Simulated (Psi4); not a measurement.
# A workflow on Si2H4OF2 (SMILES O[SiH](F)[SiH2]F)

We compute a structure relaxation (TPSSh-D3(BJ)/def2-SVP), then the harmonic vibrations of Si2H4OF2. 

The calculation is run with Psi4 1.11.

## (1) The system as given

The species is Si2H4OF2 (9 atoms), meant as a singlet with charge 0. SMILES: `O[SiH](F)[SiH2]F`. The coordinates come from a PBE0-D4/def2-TZVP relaxation. This is one conformer, not always the lowest. The run starts from this shape.

Bond lengths: O1–Si2 1.634 Å, Si2–F3 1.601 Å, Si2–Si4 2.358 Å, Si4–F5 1.612 Å, O1–H6 0.959 Å, Si2–H7 1.480 Å, Si4–H8 1.485 Å, Si4–H9 1.487 Å. Some angles: O1–Si2–F3 110.8°, O1–Si2–Si4 109.5°, F3–Si2–Si4 107.8°, Si2–Si4–F5 106.0°, O1–Si2–H7 106.2°, F3–Si2–H7 107.1°, Si4–Si2–H7 115.4°, Si2–O1–H6 118.4°, Si2–Si4–H8 114.0°, Si2–Si4–H9 111.6°.

## (2) A geometry optimisation at TPSSh-D3(BJ)/def2-SVP (density fitting) (run 1)

Input file input.in:

```
memory 1600 mb

molecule {
  0 1
  O      1.59549577     3.33857914    -0.91651717
  Si     1.83190051     0.26040426    -0.85623491
  F      1.86459277    -0.86870710    -3.66323409
  Si    -1.68941516    -1.45962446     1.26290397
  F     -4.03248658     0.38285851     0.63079058
  H     -0.02683411     4.07217083    -1.25685685
  H      4.31726830    -0.30972611     0.29063988
  H     -2.36782683    -4.05138384     0.42821194
  H     -1.32564288    -1.45187658     4.04836028
  units au
}

set globals {
  geom_maxiter 60
}

E = optimize('tpssh-d3(bj)/def2-SVP')
print_variables()
```

Launch:

```
$ psi4 input.in input.out -n 1
```

input.out:

```text
Psi4 1.11 release

gradient() will perform analytic gradient computation.

   => Loading Basis Set <=

    Name: DEF2-SVP
    Role: ORBITAL
    Keyword: BASIS

   => TPSSH-D3(BJ): Empirical Dispersion <=

        s6 =       1.000000
        s8 =       2.238200
        a1 =       0.452900
        a2 =       4.655000

         ---------------------------------------------------------
                                   SCF
                              RKS Reference
                        1 Threads,   1525 MiB Core
         ---------------------------------------------------------

  ==> Geometry <==

    Molecular point group: c1
    Full point group: C1

    Geometry (in Bohr), charge = 0, multiplicity = 1:

       Center              X                  Y                   Z               Mass
    ------------   -----------------  -----------------  -----------------  -----------------
         O            1.692697629299     3.260800135272    -0.413292069511    15.994914619570
         SI           1.929102369299     0.182625255272    -0.353009809511    27.976926534650
         F            1.961794629299    -0.946486104728    -3.160008989511    18.998403162730
[... 5 lines of this table left out ...]
         H           -1.228441020701    -1.529655584728     4.551585380489     1.007825032230

  Running in c1 symmetry.

  Rotational constants: A =      0.15470  B =      0.06202  C =      0.05405 [cm^-1]
  Rotational constants: A =   4637.70748  B =   1859.25989  C =   1620.24182 [MHz]
  Nuclear repulsion =  307.691362897320687

  Charge       = 0
  Multiplicity = 1
  Electrons    = 58
  Nalpha       = 29
  Nbeta        = 29

  ==> Algorithm <==

  SCF Algorithm Type is DF.
  DIIS enabled.
  MOM disabled.
  Fractional occupation disabled.
  Guess Type is SAD.
  Energy threshold   = 1.00e-08
  Density threshold  = 1.00e-08
  Integral threshold = 1.00e-12

  ==> Primary Basis <==

  Basis Set: DEF2-SVP
    Blend: DEF2-SVP
    Number of shells: 46
    Number of basis functions: 98
    Number of Cartesian functions: 103
    Spherical Harmonics?: true
    Max angular momentum: 2

  ==> DFT Potential <==

   => LibXC <=

    Version 7.1.2

   => Composite Functional: TPSSH-D3BJ2B <=

    TPSSh-d3bj2b Hyb-GGA Exchange-Correlation Functional

    Deriv               =              1
    GGA                 =           TRUE
    Meta                =           TRUE

    Exchange Hybrid     =           TRUE
    MP2 Hybrid          =          FALSE

   => Exchange Functionals <=

    0.9000   Tao, Perdew, Staroverov & Scuseria

   => Exact (HF) Exchange <=

    0.1000               HF

   => Correlation Functionals <=

    1.0000   Tao, Perdew, Staroverov & Scuseria

   => LibXC Density Thresholds  <==

    XC_HYB_MGGA_XC_TPSSH:  1.00E-15

   => Molecular Quadrature <=

    Radial Scheme          =       TREUTLER
    Pruning Scheme         =           NONE
    Nuclear Scheme         =       TREUTLER

    Blocking Scheme        =         OCTREE
    BS radius alpha        =              1
    Pruning alpha          =              1
    Radial Points          =             75
    Spherical Points       =            302
    Total Points           =         194042
    Total Blocks           =           1489
    Max Points             =            256
    Max Functions          =             95
    Weights Tolerance      =       1.00E-15

   => Loading Basis Set <=

    Name: (DEF2-SVP AUX)
    Role: JKFIT
    Keyword: DF_BASIS_SCF

  ==> Integral Setup <==

  DFHelper Memory: AOs need 0.042 GiB; user supplied 0.174 GiB.
  SCF_SUBTYPE=INCORE selected. In-core MEM_DF algorithm will be used.
  Using in-core AOs.

  ==> MemDFJK: Density-Fitted J/K Matrices <==

    J tasked:                   Yes
    K tasked:                   Yes
    wK tasked:                   No
    Memory [MiB]:               178
    Algorithm:                 Core
    Schwarz Cutoff:           1E-12
    Mask sparsity (%):       5.7893
    Fitting Condition:        1E-10

   => Auxiliary Basis Set <=

  Basis Set: (DEF2-SVP AUX)
    Blend: DEF2-UNIVERSAL-JKFIT
    Number of shells: 175
    Number of basis functions: 559
    Number of Cartesian functions: 669
    Spherical Harmonics?: true
    Max angular momentum: 4

  Cached 100.0% of DFT collocation blocks in 0.943 [GiB].

  Minimum eigenvalue in the overlap matrix is 8.4986100345E-03.
  Reciprocal condition number of the overlap matrix is 1.9656927025E-03.
    Using symmetric orthogonalization.

  ==> Pre-Iterations <==

  SCF Guess: Superposition of Atomic Densities via on-the-fly atomic UHF (no occupation information).

   -------------------------
    Irrep   Nso     Nmo
   -------------------------
     A         98      98
   -------------------------
    Total      98      98
   -------------------------

  ==> Iterations <==

                           Total Energy        Delta E     RMS |[F,P]|

[... 1 line left out ...]
   @DF-RKS iter   1:  -855.86696353069772   -3.89426e-01   7.89930e-03 ADIIS/DIIS
[... 6 lines left out ...]
   @DF-RKS iter   8:  -856.07955922013218   -2.03592e-07   2.91983e-06 DIIS
[... 36 lines left out ...]
  @DF-RKS Final Energy:  -856.07955925118165
[... 9 lines left out ...]
    Total Energy =                       -856.0795592511816494
[... 145 lines left out ...]
	   Step    Total Energy     Delta E     Max Force     RMS Force      Max Disp      RMS Disp   ~
[... 144 lines left out ...]
   @DF-RKS iter   3:  -856.08115433574392   -2.76225e-04   3.91663e-05 DIIS
[... 6 lines left out ...]
  Energy and wave function converged.
[... 20 lines left out ...]
    Empirical Dispersion Energy =          -0.0078243779888763
[... 109 lines left out ...]
	                                 ==> Convergence Check <==
[... 118 lines left out ...]
   @DF-RKS iter   1:  -856.08131441445471   -9.47316e-03   6.70220e-05 DIIS
[... 6 lines left out ...]
   @DF-RKS iter   8:  -856.08133471169003   -1.59162e-12   2.50698e-08 DIIS
[... 20 lines left out ...]
    Two-Electron Energy =                 699.9861994048482075
[... 20 lines left out ...]
 Dipole Z            :         -3.4548887            3.8755474            0.4206587
[... 200 lines left out ...]
                           Total Energy        Delta E     RMS |[F,P]|
[... 7 lines left out ...]
   @DF-RKS iter   6:  -856.08137742553606   -7.48173e-10   1.87438e-07 DIIS
[... 20 lines left out ...]
    Nuclear Repulsion Energy =            305.5740473693135186
[... 20 lines left out ...]
 Dipole X            :         -1.5212331            1.4373951           -0.0838380
[... 101 lines left out ...]
	  Convergence Criteria     1.00e-06 *    3.00e-04 *             o    1.20e-03 *             o
[... 101 lines left out ...]
   @DF-RKS iter   4:  -856.08141776958689   -1.51102e-06   2.20584e-06 DIIS
[... 12 lines left out ...]
    Final Occupation by Irrep:
[... 14 lines left out ...]
    VV10 Nonlocal Energy =                  0.0000000000000000
[... 110 lines left out ...]
	Measures of convergence in internal coordinates in au.
[... 111 lines left out ...]
   @DF-RKS iter   2:  -856.08142986772839   -2.00673e-07   3.15943e-05 DIIS
[... 6 lines left out ...]
  Energy and wave function converged.
[... 20 lines left out ...]
    Empirical Dispersion Energy =          -0.0078762675273604
[... 109 lines left out ...]
	                                 ==> Convergence Check <==
[... 118 lines left out ...]
   @DF-RKS iter   1:  -856.08144214050117    2.98892e-04   2.54152e-05 DIIS
[... 6 lines left out ...]
   @DF-RKS iter   8:  -856.08144479667271    3.41061e-13   3.66420e-09 DIIS
[... 20 lines left out ...]
    DFT Exchange-Correlation Energy =     -65.9514777597913309
[... 62 lines left out ...]
    Weights Tolerance      =       1.00E-15
[... 159 lines left out ...]
   @DF-RKS iter   0:  -856.08176695653128   -8.56082e+02   1.07020e-04
[... 6 lines left out ...]
   @DF-RKS iter   7:  -856.08144960899676   -5.24096e-11   1.02663e-08 DIIS
[... 20 lines left out ...]
    Two-Electron Energy =                 701.3696741411196172
[... 20 lines left out ...]
 Dipole Z            :         -3.4864753            3.9610210            0.4745457
[... 206 lines left out ...]
                           Total Energy        Delta E     RMS |[F,P]|
[... 7 lines left out ...]
   @DF-RKS iter   6:  -856.08145177619087   -5.00222e-11   6.04090e-08 DIIS
[... 20 lines left out ...]
    Two-Electron Energy =                 701.4282646687348688
[... 20 lines left out ...]
 Dipole Z            :         -3.4855089            3.9638284            0.4783194
[... 189 lines left out ...]
                           Total Energy        Delta E     RMS |[F,P]|
[... 7 lines left out ...]
   @DF-RKS iter   6:  -856.08145315595812   -2.77396e-11   3.65493e-08 DIIS
[... 20 lines left out ...]
    Two-Electron Energy =                 701.4571320336464169
[... 20 lines left out ...]
 Dipole Z            :         -3.4848708            3.9665825            0.4817117
[... 189 lines left out ...]
                           Total Energy        Delta E     RMS |[F,P]|
[... 7 lines left out ...]
   @DF-RKS iter   6:  -856.08145371784690   -1.47793e-11   1.63951e-08 DIIS
[... 39 lines left out ...]
    Two-Electron Energy =                 701.4566558308281401
[... 20 lines left out ...]
 Dipole Z            :         -3.4847626            3.9677502            0.4829876
[... 25 lines left out ...]
  Nuclear repulsion =  306.844731682835345

   => Molecular Quadrature <=

    Radial Scheme          =       TREUTLER
    Pruning Scheme         =           NONE
    Nuclear Scheme         =       TREUTLER

    Blocking Scheme        =         OCTREE
    BS radius alpha        =              1
    Pruning alpha          =              1
    Radial Points          =             75
    Spherical Points       =            302
    Total Points           =         193974
    Total Blocks           =           1501
    Max Points             =            256
    Max Functions          =             95
    Weights Tolerance      =       1.00E-15

  -Total Gradient:
     Atom            X                  Y                   Z
    ------   -----------------  -----------------  -----------------
       1        0.000008990640    -0.000101249116     0.000021435985
       2       -0.000002118411     0.000089966917     0.000074925893
       3       -0.000023181614    -0.000039046340    -0.000004613603
[... 5 lines of this table left out ...]
       9        0.000013647165     0.000036926931     0.000041903387

	total time  =          4 seconds =       0.07 minutes

    			-----------------------------------------

    			 OPTKING 3.0: for geometry optimizations

    			        with contributions from

    			-----------------------------------------

	                            ===> Fragment 1 <==

	 Z (Atomic Numbers)          Masses                          Geom
	       8.000000            15.994915          1.55044683  3.23965950 -0.33656966
	      14.000000            27.976927          1.94520756  0.12849724 -0.32301546
	       9.000000            18.998403          1.94932796 -0.99768339 -3.19695353
[... 5 lines of this table left out ...]
	       1.000000             1.007825         -1.28942388 -1.48933801  4.58132184

	 - Coordinate -           - BOHR/RAD -       - ANG/DEG -
	 R(1,2)           =         3.136136           1.659572
	 R(1,6)           =         1.832160           0.969537
	 R(2,3)           =         3.086717           1.633420
[... 29 lines of this table left out ...]
	 D(7,2,4,9)       =         0.638299          36.571850

	        --- Internal Coordinate Step in ANG or DEG, aJ/ANG or AJ/DEG ---
	-------------------------------------------------------------------------------
	           Coordinate      Previous         Force          Change          New
	           ----------      --------        ------          ------        ------
	               R(1,2)       1.65957        0.00065        0.00012       1.65969
	               R(1,6)       0.96954        0.00010        0.00002       0.96956
	               R(2,3)       1.63342       -0.00029       -0.00007       1.63335
[... 29 lines of this table left out ...]
	           D(7,2,4,9)      36.57185       -0.00000       -0.04291      36.52894
	-------------------------------------------------------------------------------

	                                 ==> Convergence Check <==

	Measures of convergence in internal coordinates in au.

	Criteria marked as inactive (o), active & met (*), and active & unmet ( ).

	----------------------------------------------------------------------------------------------
	   Step    Total Energy     Delta E     Max Force     RMS Force      Max Disp      RMS Disp
	----------------------------------------------------------------------------------------------
	  Convergence Criteria     1.00e-06 *    3.00e-04 *             o    1.20e-03 *             o
	----------------------------------------------------------------------------------------------
	    11    -856.08145372   -5.62e-07 *    7.87e-05 *    1.79e-05 o    1.53e-03      5.35e-04 o  ~
	----------------------------------------------------------------------------------------------

Next Geometry in Ang
	Fragment 1 (Ang)

	    O   0.8203833764   1.7144422122  -0.1786552306
	   Si   1.0293910989   0.0679796413  -0.1711184987
	    F   1.0321359638  -0.5281710715  -1.6917899365
[... 5 lines of this table left out ...]
	    H  -0.6819908794  -0.7883589834   2.4242056808

    Final optimized geometry and variables:
    Molecular point group: c1
    Full point group: C1

    Geometry (in Bohr), charge = 0, multiplicity = 1:

    O            1.550446825492     3.239659503167    -0.336569657998
    SI           1.945207557122     0.128497239507    -0.323015463235
    F            1.949327958720    -0.997683394821    -3.196953528109
[... 5 lines of this table left out ...]
    H           -1.289423884042    -1.489338012486     4.581321836324

  Variable Map:
  ----------------------------------------------------------------------------
  "CURRENT ENERGY"                            =>    -856.081453717849
  "CURRENT REFERENCE ENERGY"                  =>    -856.081453717849
  "DD SOLVATION ENERGY"                       =>       0.000000000000
  "DFT FUNCTIONAL TOTAL ENERGY"               =>    -856.073559515692
  "DFT TOTAL ENERGY"                          =>    -856.081453717849
  "DFT VV10 ENERGY"                           =>       0.000000000000
  "DFT XC ENERGY"                             =>     -65.951523892248
  "DISPERSION CORRECTION ENERGY"              =>      -0.007894202157
  "GRID ELECTRONS ALPHA"                      =>      28.999982280347
  "GRID ELECTRONS BETA"                       =>      28.999982280347
  "GRID ELECTRONS TOTAL"                      =>      57.999964560694
  "NUCLEAR REPULSION ENERGY"                  =>     306.844731682835
  "ONE-ELECTRON ENERGY"                       =>   -1798.423423137107
  "OPTIMIZATION ITERATIONS"                   =>      11.000000000000
  "PCM POLARIZATION ENERGY"                   =>       0.000000000000
  "PE ENERGY"                                 =>       0.000000000000
  "SCF ITERATION ENERGY"                      =>    -856.081453717849
  "SCF ITERATIONS"                            =>       7.000000000000
  "SCF TOTAL ENERGY"                          =>    -856.081453717849
  "TPSSH-D3(BJ) DISPERSION CORRECTION ENERGY" =>      -0.007894202157
  "TWO-ELECTRON ENERGY"                       =>     701.456655830828
  "XC GRID RADIAL POINTS"                     =>      75.000000000000
  "XC GRID SPHERICAL POINTS"                  =>     302.000000000000
  "XC GRID TOTAL POINTS"                      =>  193974.000000000000

  Array Variable Map:
  ----------------------------------------------------------------------------
  "-D GRADIENT"                               =>       0.000090110050 ... 0.000095831963 9 by 3
  "CURRENT DIPOLE"                            =>      -0.089211521410 ... 0.482987602388 1 by 3
  "CURRENT GRADIENT"                          =>       0.000008990640 ... 0.000041903387 9 by 3
  "DFT TOTAL GRADIENT"                        =>       0.000008990640 ... 0.000041903387 9 by 3
  "DISPERSION CORRECTION GRADIENT"            =>       0.000090110050 ... 0.000095831963 9 by 3
  "SCF DIPOLE"                                =>      -0.089211521410 ... 0.482987602388 1 by 3
  "SCF TOTAL ENERGIES"                        =>    -856.081442697950 ... -856.081453717849 1 by 8
  "SCF TOTAL GRADIENT"                        =>       0.000008990640 ... 0.000041903387 9 by 3
  "TPSSH-D3(BJ) DISPERSION CORRECTION GRADIENT" =>       0.000090110050 ... 0.000095831963 9 by 3

    Psi4 run time: 0:03:24.16

[set-up sections that repeat, and orbital energies of the middle runs, are left out above]
```

Standard output:

```text
Optimizer: Optimization complete!
```

It took 3.4 min on 1 thread of Intel Xeon Platinum 8259CL at 2.50GHz (Skylake/Cascade Lake), shared host; peak memory 1.3 GiB.

Step by step:

```
step  energy from the first frame kept (eV)  largest force (eV/Å)
   0                                 0.0000                1.1785
   1                                -0.0436                0.3210
   2                                -0.0483                0.0486
   3                                -0.0495                0.0391
   4                                -0.0506                0.0440
   5                                -0.0510                0.0267
   6                                -0.0513                0.0224
   7                                -0.0514                0.0134
   8                                -0.0515                0.0068
   9                                -0.0515                0.0074
  10                                -0.0516                0.0060
```

After the run. Bond lengths: O1–Si2 1.660 Å, Si2–F3 1.633 Å, Si2–Si4 2.349 Å, Si4–F5 1.646 Å, O1–H6 0.970 Å, Si2–H7 1.478 Å, Si4–H8 1.485 Å, Si4–H9 1.488 Å. Some angles: O1–Si2–F3 111.0°, O1–Si2–Si4 106.1°, F3–Si2–Si4 107.8°, Si2–Si4–F5 102.1°, O1–Si2–H7 106.9°, F3–Si2–H7 107.4°, Si4–Si2–H7 117.7°, Si2–O1–H6 115.6°, Si2–Si4–H8 116.1°, Si2–Si4–H9 112.4°.

[end of part 1 of 2]
